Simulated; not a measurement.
# Sb2Br: properties of a relaxed candidate

Program: an electronic-structure code. Level of theory: DFT PBE, scalar-relativistic, plane waves, PAW. These are calculated values, not measurements.

## 1. The system as given

It takes space group P6_3/mmc (No. 194, hexagonal). Conventional cell: a = 4.174 Å, b = 4.174 Å, c = 12.993 Å, α = 90.00°, β = 90.00°, γ = 120.00°. Around Sb (site symmetry 3m) lie 3 Sb at 2.91 Å and 3 Br at 3.43 Å. Around Br (site symmetry -6m2) lie 6 Sb at 3.43 Å.

As a file:

```
CELL_PARAMETERS angstrom
4.17412 0.00000 0.00000
-2.08706 3.61490 0.00000
0.00000 0.00000 12.99254
ATOMIC_POSITIONS crystal
Sb 0.33333 0.66667 0.43745
Sb 0.66667 0.33333 0.56255
Sb 0.66667 0.33333 0.93745
Sb 0.33333 0.66667 0.06255
Br 0.33333 0.66667 0.75000
Br 0.66667 0.33333 0.25000
```

The cell was relaxed beforehand at this level, starting from a generated guess, and another structure or a mixture of phases may lie lower. At a tolerance of 0.05 Å it has space group P6_3/mmc (No. 194); it has 32.67 Å³/atom, an uncorrected energy of -0.06 eV/atom over the elements.

## 2. Electronic structure at the relaxed geometry

The input, input.yaml:

```yaml
crystal:
  lattice:
    - [4.1741231627, 0.0, 0.0]
    - [-2.0870615814, 3.6148966974, 0.0]
    - [0.0, 0.0, 12.9925358696]
  atoms:
    - { symbol: Sb, position: [0.3333333333, 0.6666666667, 0.4374495278] }
    - { symbol: Sb, position: [0.6666666667, 0.3333333333, 0.5625504722] }
    - { symbol: Sb, position: [0.6666666667, 0.3333333333, 0.9374495278] }
    - { symbol: Sb, position: [0.3333333333, 0.6666666667, 0.0625504722] }
    - { symbol: Br, position: [0.3333333333, 0.6666666667, 0.75] }
    - { symbol: Br, position: [0.6666666667, 0.3333333333, 0.25] }
basis:
  ecutwfc: 420
kpoints:
  mp_grid: { grid: [12, 12, 4] }
  band_path:
    path:
      - [[0.0, 0.0, 0.0], [0.5, 0.0, 0.0], [0.33333333, 0.33333333, 0.0], [0.0, 0.0, 0.0], [0.0, 0.0, 0.5], [0.5, 0.0, 0.5], [0.33333333, 0.33333333, 0.5], [0.0, 0.0, 0.5]]
      - [[0.5, 0.0, 0.5], [0.5, 0.0, 0.0]]
      - [[0.33333333, 0.33333333, 0.5], [0.33333333, 0.33333333, 0.0]]
    npoints: 14
hamiltonian:
  xc: pbe
scf:
  occupations: { method: gaussian, width: 0.1 }
  n_extra_bands: 15
output:
  forces: true
  stress: true
  eigenvalues: true
  populations: true
  dos: { projected: true, de: 0.02, nscf_kmesh: { grid: [15, 15, 5] } }
  bader: true
  write_density: true
  write_potential: true
  elf: true
  volumetric_format: npy
```

Launch:

```bash
> dft run input.yaml --threads 1 --pin off --max-ram 2048MiB --backend cpu --events-out ev --progress --plain --runs-dir out
```

What time and memory should one allow on 1 thread of Intel Xeon 6975P-C (Granite Rapids), shared host?

About 90 s, with a peak of 1 GiB.
